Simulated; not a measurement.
# Cu3O: candidate structures, part 4 of 4

Aim: relax 2 candidate structures of Cu3O by the same steps and rank them by energy.

DFT PBE, scalar-relativistic, plane waves, PAW. The steps go on from the part before.

### Step 10. A run with other settings

input.yaml

```yaml
crystal:
  lattice:
    - [3.5496425678, 0.0, 0.0]
    - [0.0, 3.5496425678, 0.0]
    - [0.0, 0.0, 3.5326676288]
  atoms:
    - { symbol: Cu, position: [0.0, 0.5, 0.5] }
    - { symbol: Cu, position: [0.5, 0.0, 0.5] }
    - { symbol: Cu, position: [0.5, 0.5, 0.0] }
    - { symbol: O, position: [0.0, 0.0, 0.0] }
basis:
  ecutwfc: 420
kpoints:
  mp_grid: { grid: [14, 14, 14] }
hamiltonian:
  xc: scan0x
scf:
  occupations: { method: gaussian, width: 0.1 }
  max_iter: 75
output:
  forces: true
  eigenvalues: true
  stress: true
```

On the command line:

```bash
$ dft run input.yaml --threads 1 --pin off --max-ram 2560MiB --backend cpu --events-out ev --progress --plain --runs-dir out
```

What it wrote:

```text
Error: YAML parse error: error: line 16 column 7: hamiltonian.xc: unknown variant `scan0x`, expected one of `lda`, `lda-pw`, `pw92`, `pbe`, `pbesol`, `rpbe`, `revpbe`, `blyp`, `pbe0`, `revpbe0`, `b3lyp`, `b3lyp5`, `hse06`, `wpbeh`, `hiss`, `lc_wpbe`, `cam_b3lyp`, `hf`, `r2scan`, `r2scanh`, `r2scan0`, `r2scan50`
  --> <input>:16:7
   |
14 |   mp_grid: { grid: [14, 14, 14] }
15 | hamiltonian:
16 |   xc: scan0x
   |       ^ hamiltonian.xc: unknown variant `scan0x`, expected one of `lda`, `lda-pw`, `pw92`, `pbe`, `pbesol`, `rpbe`, `revpbe`, `blyp`, `pbe0`, `revpbe0`, `b3lyp`, `b3lyp5`, `hse06`, `wpbeh`, `hiss`, `lc_wpbe`, `cam_b3lyp`, `hf`, `r2scan`, `r2scanh`, `r2scan0`, `r2scan50`
17 | scf:
18 |   occupations: { method: gaussian, width: 0.1 }
   |
```

Run time: 0.02 s. Hardware: 1 thread, shared host; peak memory 0.05 GiB.

### Step 11. Why it ended so

The run ended at the input check. Its message: «line 16 column 7: hamiltonian.xc: unknown variant `scan0x`, expected one of `lda`, `lda-pw`, `pw92`, `pbe`, `pbesol`, `rpbe`, `revpbe`, `blyp`, ...»

Look at the input: hamiltonian.xc is scan0x. The functional or method isn't one that the program knows by that name.

The cure: set hamiltonian.xc to pbe. Any name on the list would pass the check; a listed functional of a like name need not be the same functional.

### Step 12. Ranking

This closing draws on all 4 parts.

Formation energies count from the elements, computed with the same settings in runs not shown here.

```
candidate                            start  space group at the end  atoms  volume (Å³/atom)  energy above the lowest (meV/atom)  gap on the mesh (eV)  formation energy (eV/atom)
        A  anti-ReO3 type (Pm-3m, No. 221)                   Pm-3m      4             15.78                                 0.0                  0.00                      +0.197
        B     Cu3Pd type (P4/mmm, No. 123)                  P4/mmm      4             11.13                                58.6                  0.00                      +0.256
```

A (Pm-3m) is lowest, 59 meV/atom under B. Other structures, not tried here, may lie lower. The lowest formation energy here, +0.20 eV/atom, is positive, so the elements lie lower than the structures tried; another structure of the compound can lie lower. A spin-polarised run here lost its starting moments, which speaks against magnetism, though one start doesn't rule it out.
